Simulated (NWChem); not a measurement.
C[SiH](C)F (C2H7FSi), optimised at PBE0/def2-SVP with NWChem:

| Item | Value |
|---|---|
| highest occupied level (eV) | -8.84 |
| orbital gap (eV) | 10.41 |
| dipole (D) | 1.94 |
| highest harmonic frequency (cm⁻¹) | 3170 |
| zero-point energy (kcal/mol) | 53.3 |

**Question.** One F atom is replaced by Cl, giving C[SiH](Cl)C (C2H7ClSi), optimised at the same level. How do these values move?

**Answer.** 
```json
[
 {"quantity": "highest occupied level (eV)", "new value": "-8.38", "change": "+0.46"},
 {"quantity": "orbital gap (eV)", "new value": "9.63", "change": "-0.78"},
 {"quantity": "dipole (D)", "new value": "2.15", "change": "+0.21"},
 {"quantity": "highest harmonic frequency (cm⁻¹)", "new value": "3174", "change": "+4"},
 {"quantity": "zero-point energy (kcal/mol)", "new value": "52.7", "change": "-0.6"}
]
```
